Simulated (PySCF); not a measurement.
# B⁺, B²⁺: excitation energies in def2-TZVPPD, part 3 of 4

Aim: the excitation energy of boron from differences of total energies, at each level of theory, and how far each lands from the tabulated value where there is one.

PySCF 2.14.0; def2-TZVPPD, the non-relativistic Hamiltonian (point nucleus). The scripts are equivalent inputs of a driver's runs. Earlier steps stand in the parts before.

**6. B²⁺ [He] 3d1**

Level: UHF.

File input.py:

```python
from pyscf import gto, scf, dft, mp, cc
import basis_set_exchange as bse
mol = gto.M(atom="B 0 0 0", charge=2, spin=1, symmetry="D2h",
            basis=gto.basis.parse(bse.get_basis("def2-TZVPPD", elements=["B"], fmt="nwchem")))
mf = scf.UHF(mol)
mf.irrep_nelec = {'Ag': (1, 1), 'B1g': (1, 0)}
mf.kernel()
```

Log:

```text
damping factor = 0
level_shift factor = 0
DIIS = <class 'pyscf.scf.diis.CDIIS'>
diis_start_cycle = 1
diis_space = 10
diis_damp = 0
SCF conv_tol = 1e-09
SCF conv_tol_grad = None
number electrons alpha = 2  beta = 1
cycle= 1 E= -22.4835957897617  delta_E= -1.48e-07  |g|= 8.14e-05  |ddm|= 0.000172
cycle= 2 E= -22.483595790465  delta_E= -7.03e-10  |g|= 5.72e-06  |ddm|= 1.09e-05
converged SCF energy = -22.483595790465  <S^2> = 0.75000001  2S+1 = 2
```

CPU time 0.2 s on a shared host, the integrals not counted.

The occupied shells:

```
shell  electrons  mean orbital energy (eV)  spread (eV)  rms radius (bohr)
 1s α          1                   -250.63            0              0.377
 1s β          1                   -250.63            0              0.377
 3d α          1                   -13.542            0               3.85
```

⟨S²⟩ = 0.750, ⟨L²⟩ = 6.00.

Spin-orbit constants on these orbitals (cm⁻¹; bare nucleus, screened nucleus, mean field): 3d 1.906, 1.144, 1.083. To first order in LS coupling the lowest level has J = 3/2 and lies 0.000201 eV below the centre of the term.

Level: LDA.

input.py differs from the last one in:

```diff
@@ -4,3 +4,3 @@
             basis=gto.basis.parse(bse.get_basis("def2-TZVPPD", elements=["B"], fmt="nwchem")))
-mf = scf.UHF(mol)
+mf = dft.UKS(mol, xc="LDA,VWN")
 mf.irrep_nelec = {'Ag': (1, 1), 'B1g': (1, 0)}
```

Log:

```text
damping factor = 0
level_shift factor = 0
DIIS = <class 'pyscf.scf.diis.CDIIS'>
diis_start_cycle = 1
diis_space = 10
diis_damp = 0
SCF conv_tol = 1e-09
SCF conv_tol_grad = None
number electrons alpha = 2  beta = 1
XC functionals = LDA,VWN
    P. A. M. Dirac.,  Math. Proc. Cambridge Philos. Soc. 26, 376 (1930)
    F. Bloch.,  Z. Phys. 57, 545 (1929)
    S. H. Vosko, L. Wilk, and M. Nusair.,  Can. J. Phys. 58, 1200 (1980)
cycle= 1 E= -22.2593056348395  delta_E= -0.0022  |g|= 0.0195  |ddm|= 0.0642
cycle= 2 E= -22.2593285453716  delta_E= -2.29e-05  |g|= 0.00224  |ddm|= 0.00429
cycle= 3 E= -22.2593288474344  delta_E= -3.02e-07  |g|= 6.98e-06  |ddm|= 0.000364
cycle= 4 E= -22.2593288475482  delta_E= -1.14e-10  |g|= 1.35e-07  |ddm|= 3.41e-05
converged SCF energy = -22.2593288475482  <S^2> = 0.75000017  2S+1 = 2.0000002
```

It used 0.19 s of CPU time after the integrals (shared host).

Level: PBE.

input.py differs from the last one in:

```diff
@@ -4,3 +4,3 @@
             basis=gto.basis.parse(bse.get_basis("def2-TZVPPD", elements=["B"], fmt="nwchem")))
-mf = dft.UKS(mol, xc="LDA,VWN")
+mf = dft.UKS(mol, xc="PBE")
 mf.irrep_nelec = {'Ag': (1, 1), 'B1g': (1, 0)}
```

Log:

```text
damping factor = 0
level_shift factor = 0
DIIS = <class 'pyscf.scf.diis.CDIIS'>
diis_start_cycle = 1
diis_space = 10
diis_damp = 0
SCF conv_tol = 1e-09
SCF conv_tol_grad = None
number electrons alpha = 2  beta = 1
XC functionals = PBE
    J. P. Perdew, K. Burke, and M. Ernzerhof.,  Phys. Rev. Lett. 77, 3865 (1996)
    J. P. Perdew, K. Burke, and M. Ernzerhof.,  Phys. Rev. Lett. 78, 1396 (1997)
    J. P. Perdew, K. Burke, and M. Ernzerhof.,  Phys. Rev. Lett. 77, 3865 (1996)
    J. P. Perdew, K. Burke, and M. Ernzerhof.,  Phys. Rev. Lett. 78, 1396 (1997)
cycle= 1 E= -22.5164349220177  delta_E= -0.00182  |g|= 0.00465  |ddm|= 0.103
cycle= 2 E= -22.5164404259073  delta_E= -5.5e-06  |g|= 0.000506  |ddm|= 0.00624
cycle= 3 E= -22.5164404552835  delta_E= -2.94e-08  |g|= 1.49e-05  |ddm|= 0.000336
cycle= 4 E= -22.5164404556006  delta_E= -3.17e-10  |g|= 4.69e-07  |ddm|= 5.55e-05
converged SCF energy = -22.5164404556006  <S^2> = 0.75000009  2S+1 = 2.0000001
```

It used 0.37 s of CPU time after the integrals (shared host).

Level: PBE0.

input.py differs from the last one in:

```diff
@@ -4,3 +4,3 @@
             basis=gto.basis.parse(bse.get_basis("def2-TZVPPD", elements=["B"], fmt="nwchem")))
-mf = dft.UKS(mol, xc="PBE")
+mf = dft.UKS(mol, xc="PBE0")
 mf.irrep_nelec = {'Ag': (1, 1), 'B1g': (1, 0)}
```

Log:

```text
damping factor = 0
level_shift factor = 0
DIIS = <class 'pyscf.scf.diis.CDIIS'>
diis_start_cycle = 1
diis_space = 10
diis_damp = 0
SCF conv_tol = 1e-09
SCF conv_tol_grad = None
number electrons alpha = 2  beta = 1
XC functionals = PBE0
    C. Adamo and V. Barone.,  J. Chem. Phys. 110, 6158 (1999)
    M. Ernzerhof and G. E. Scuseria.,  J. Chem. Phys. 110, 5029 (1999)
cycle= 1 E= -22.5206529395354  delta_E= -0.00099  |g|= 0.00371  |ddm|= 0.0693
cycle= 2 E= -22.5206757813808  delta_E= -2.28e-05  |g|= 0.000489  |ddm|= 0.012
cycle= 3 E= -22.5206766246259  delta_E= -8.43e-07  |g|= 6.85e-05  |ddm|= 0.00242
cycle= 4 E= -22.5206766414967  delta_E= -1.69e-08  |g|= 1.93e-06  |ddm|= 0.000385
cycle= 5 E= -22.5206766415008  delta_E= -4.08e-12  |g|= 9.74e-08  |ddm|= 4.97e-06
converged SCF energy = -22.5206766415008  <S^2> = 0.75000006  2S+1 = 2.0000001
```

CPU time 0.5 s on a shared host, the integrals not counted.

Level: r2SCAN.

input.py differs from the last one in:

```diff
@@ -4,3 +4,3 @@
             basis=gto.basis.parse(bse.get_basis("def2-TZVPPD", elements=["B"], fmt="nwchem")))
-mf = dft.UKS(mol, xc="PBE0")
+mf = dft.UKS(mol, xc="R2SCAN")
 mf.irrep_nelec = {'Ag': (1, 1), 'B1g': (1, 0)}
```

Log:

```text
damping factor = 0
level_shift factor = 0
DIIS = <class 'pyscf.scf.diis.CDIIS'>
diis_start_cycle = 1
diis_space = 10
diis_damp = 0
SCF conv_tol = 1e-09
SCF conv_tol_grad = None
number electrons alpha = 2  beta = 1
XC functionals = R2SCAN
    J. W. Furness, A. D. Kaplan, J. Ning, J. P. Perdew, and J. Sun.,  J. Phys. Chem. Lett. 11, 8208-8215 (2020)
    J. W. Furness, A. D. Kaplan, J. Ning, J. P. Perdew, and J. Sun.,  J. Phys. Chem. Lett. 11, 9248-9248 (2020)
    J. W. Furness, A. D. Kaplan, J. Ning, J. P. Perdew, and J. Sun.,  J. Phys. Chem. Lett. 11, 8208-8215 (2020)
    J. W. Furness, A. D. Kaplan, J. Ning, J. P. Perdew, and J. Sun.,  J. Phys. Chem. Lett. 11, 9248-9248 (2020)
cycle= 1 E= -22.5523187879284  delta_E= -0.000762  |g|= 0.00304  |ddm|= 0.0687
cycle= 2 E= -22.5523306955252  delta_E= -1.19e-05  |g|= 0.000329  |ddm|= 0.00949
cycle= 3 E= -22.5523309510261  delta_E= -2.56e-07  |g|= 1.51e-05  |ddm|= 0.00155
cycle= 4 E= -22.5523309518042  delta_E= -7.78e-10  |g|= 4.47e-07  |ddm|= 8.8e-05
converged SCF energy = -22.5523309518042  <S^2> = 0.75000027  2S+1 = 2.0000003
```

It used 0.7 s of CPU time after the integrals (shared host).

Level: M06.

input.py differs from the last one in:

```diff
@@ -4,3 +4,3 @@
             basis=gto.basis.parse(bse.get_basis("def2-TZVPPD", elements=["B"], fmt="nwchem")))
-mf = dft.UKS(mol, xc="R2SCAN")
+mf = dft.UKS(mol, xc="M06")
 mf.irrep_nelec = {'Ag': (1, 1), 'B1g': (1, 0)}
```

Log:

```text
damping factor = 0
level_shift factor = 0
DIIS = <class 'pyscf.scf.diis.CDIIS'>
diis_start_cycle = 1
diis_space = 10
diis_damp = 0
SCF conv_tol = 1e-09
SCF conv_tol_grad = None
number electrons alpha = 2  beta = 1
XC functionals = M06
    Y. Zhao and D. G. Truhlar.,  Theor. Chem. Acc. 120, 215 (2008)
    Y. Zhao and D. G. Truhlar.,  Theor. Chem. Acc. 120, 215 (2008)
cycle= 1 E= -22.5838220955931  delta_E= -0.000882  |g|= 0.00261  |ddm|= 0.0797
cycle= 2 E= -22.583830541074  delta_E= -8.45e-06  |g|= 0.000818  |ddm|= 0.00774
cycle= 3 E= -22.5838310681362  delta_E= -5.27e-07  |g|= 0.000206  |ddm|= 0.00149
cycle= 4 E= -22.5838311090386  delta_E= -4.09e-08  |g|= 1.39e-05  |ddm|= 0.00027
cycle= 5 E= -22.5838311092719  delta_E= -2.33e-10  |g|= 3.02e-07  |ddm|= 2.9e-05
converged SCF energy = -22.5838311092719  <S^2> = 0.75000061  2S+1 = 2.0000006
```

It used 0.91 s of CPU time after the integrals (shared host).

Level: r2SCAN0.

input.py differs from the last one in:

```diff
@@ -4,3 +4,3 @@
             basis=gto.basis.parse(bse.get_basis("def2-TZVPPD", elements=["B"], fmt="nwchem")))
-mf = dft.UKS(mol, xc="M06")
+mf = dft.UKS(mol, xc="HYB_MGGA_XC_R2SCAN0")
 mf.irrep_nelec = {'Ag': (1, 1), 'B1g': (1, 0)}
```

Log:

```text
damping factor = 0
level_shift factor = 0
DIIS = <class 'pyscf.scf.diis.CDIIS'>
diis_start_cycle = 1
diis_space = 10
diis_damp = 0
SCF conv_tol = 1e-09
SCF conv_tol_grad = None
number electrons alpha = 2  beta = 1
XC functionals = HYB_MGGA_XC_R2SCAN0
    M. Bursch, H. Neugebauer, S. Ehlert, and S. Grimme.,  J. Chem. Phys. 156, 134105 (2022)
cycle= 1 E= -22.5457777209923  delta_E= -0.000419  |g|= 0.00275  |ddm|= 0.0473
cycle= 2 E= -22.5457918813748  delta_E= -1.42e-05  |g|= 0.000458  |ddm|= 0.0095
cycle= 3 E= -22.5457926172535  delta_E= -7.36e-07  |g|= 4.79e-05  |ddm|= 0.00243
cycle= 4 E= -22.5457926256747  delta_E= -8.42e-09  |g|= 2.02e-06  |ddm|= 0.000269
cycle= 5 E= -22.5457926256785  delta_E= -3.84e-12  |g|= 9.61e-08  |ddm|= 2.94e-06
converged SCF energy = -22.5457926256785  <S^2> = 0.75000015  2S+1 = 2.0000002
```

It used 0.94 s of CPU time after the integrals (shared host).

Level: LC-wPBE.

input.py differs from the last one in:

```diff
@@ -4,3 +4,3 @@
             basis=gto.basis.parse(bse.get_basis("def2-TZVPPD", elements=["B"], fmt="nwchem")))
-mf = dft.UKS(mol, xc="HYB_MGGA_XC_R2SCAN0")
+mf = dft.UKS(mol, xc="LC_WPBE")
 mf.irrep_nelec = {'Ag': (1, 1), 'B1g': (1, 0)}
```

Log:

```text
damping factor = 0
level_shift factor = 0
DIIS = <class 'pyscf.scf.diis.CDIIS'>
diis_start_cycle = 1
diis_space = 10
diis_damp = 0
SCF conv_tol = 1e-09
SCF conv_tol_grad = None
number electrons alpha = 2  beta = 1
XC functionals = LC_WPBE
    O. A. Vydrov and G. E. Scuseria.,  J. Chem. Phys. 125, 234109 (2006)
cycle= 1 E= -22.5041412612811  delta_E= -0.00152  |g|= 0.00836  |ddm|= 0.0648
cycle= 2 E= -22.504273607524  delta_E= -0.000132  |g|= 0.00287  |ddm|= 0.021
cycle= 3 E= -22.504302445796  delta_E= -2.88e-05  |g|= 0.000823  |ddm|= 0.0118
cycle= 4 E= -22.5043050573844  delta_E= -2.61e-06  |g|= 1.87e-05  |ddm|= 0.00475
cycle= 5 E= -22.504305057791  delta_E= -4.07e-10  |g|= 1.13e-06  |ddm|= 5.99e-05
converged SCF energy = -22.504305057791  <S^2> = 0.75000004  2S+1 = 2
```

CPU time 0.69 s on a shared host, the integrals not counted.

Level: TPSS.

input.py differs from the last one in:

```diff
@@ -4,3 +4,3 @@
             basis=gto.basis.parse(bse.get_basis("def2-TZVPPD", elements=["B"], fmt="nwchem")))
-mf = dft.UKS(mol, xc="LC_WPBE")
+mf = dft.UKS(mol, xc="TPSS")
 mf.irrep_nelec = {'Ag': (1, 1), 'B1g': (1, 0)}
```

Log:

```text
damping factor = 0
level_shift factor = 0
DIIS = <class 'pyscf.scf.diis.CDIIS'>
diis_start_cycle = 1
diis_space = 10
diis_damp = 0
SCF conv_tol = 1e-09
SCF conv_tol_grad = None
number electrons alpha = 2  beta = 1
XC functionals = TPSS
    J. Tao, J. P. Perdew, V. N. Staroverov, and G. E. Scuseria.,  Phys. Rev. Lett. 91, 146401 (2003)
    J. P. Perdew, J. Tao, V. N. Staroverov, and G. E. Scuseria.,  J. Chem. Phys. 120, 6898 (2004)
    J. Tao, J. P. Perdew, V. N. Staroverov, and G. E. Scuseria.,  Phys. Rev. Lett. 91, 146401 (2003)
    J. P. Perdew, J. Tao, V. N. Staroverov, and G. E. Scuseria.,  J. Chem. Phys. 120, 6898 (2004)
cycle= 1 E= -22.5695066665026  delta_E= -0.00142  |g|= 0.00211  |ddm|= 0.0991
cycle= 2 E= -22.5695168665244  delta_E= -1.02e-05  |g|= 0.000194  |ddm|= 0.00935
cycle= 3 E= -22.5695169460959  delta_E= -7.96e-08  |g|= 1.7e-05  |ddm|= 0.000864
cycle= 4 E= -22.5695169463073  delta_E= -2.11e-10  |g|= 5.84e-07  |ddm|= 4.54e-05
converged SCF energy = -22.5695169463073  <S^2> = 0.75000009  2S+1 = 2.0000001
```

It used 0.8 s of CPU time after the integrals (shared host).

**7. B²⁺ [He] 3d1, continued**

Level: MP2 (valence and next inner shell).

Edit input.py of step 6 so:

```diff
@@ -4,4 +4,5 @@
             basis=gto.basis.parse(bse.get_basis("def2-TZVPPD", elements=["B"], fmt="nwchem")))
-mf = dft.UKS(mol, xc="TPSS")
+mf = scf.UHF(mol)
 mf.irrep_nelec = {'Ag': (1, 1), 'B1g': (1, 0)}
 mf.kernel()
+mp.UMP2(mf, frozen=0).kernel()
```

No log was kept for this step.

CPU time 0.01 s on a shared host, the integrals not counted.

With 3 electrons correlated, the MP2 correlation energy is -0.01367 hartree (-0.00006 same spin, -0.01360 opposite spin); the SCS form gives -0.01634. Largest pairs of shells: 1s-1s -0.0135, 1s-3d -0.0001, 3d-3d 0.0000.

[end of part 3 of 4]
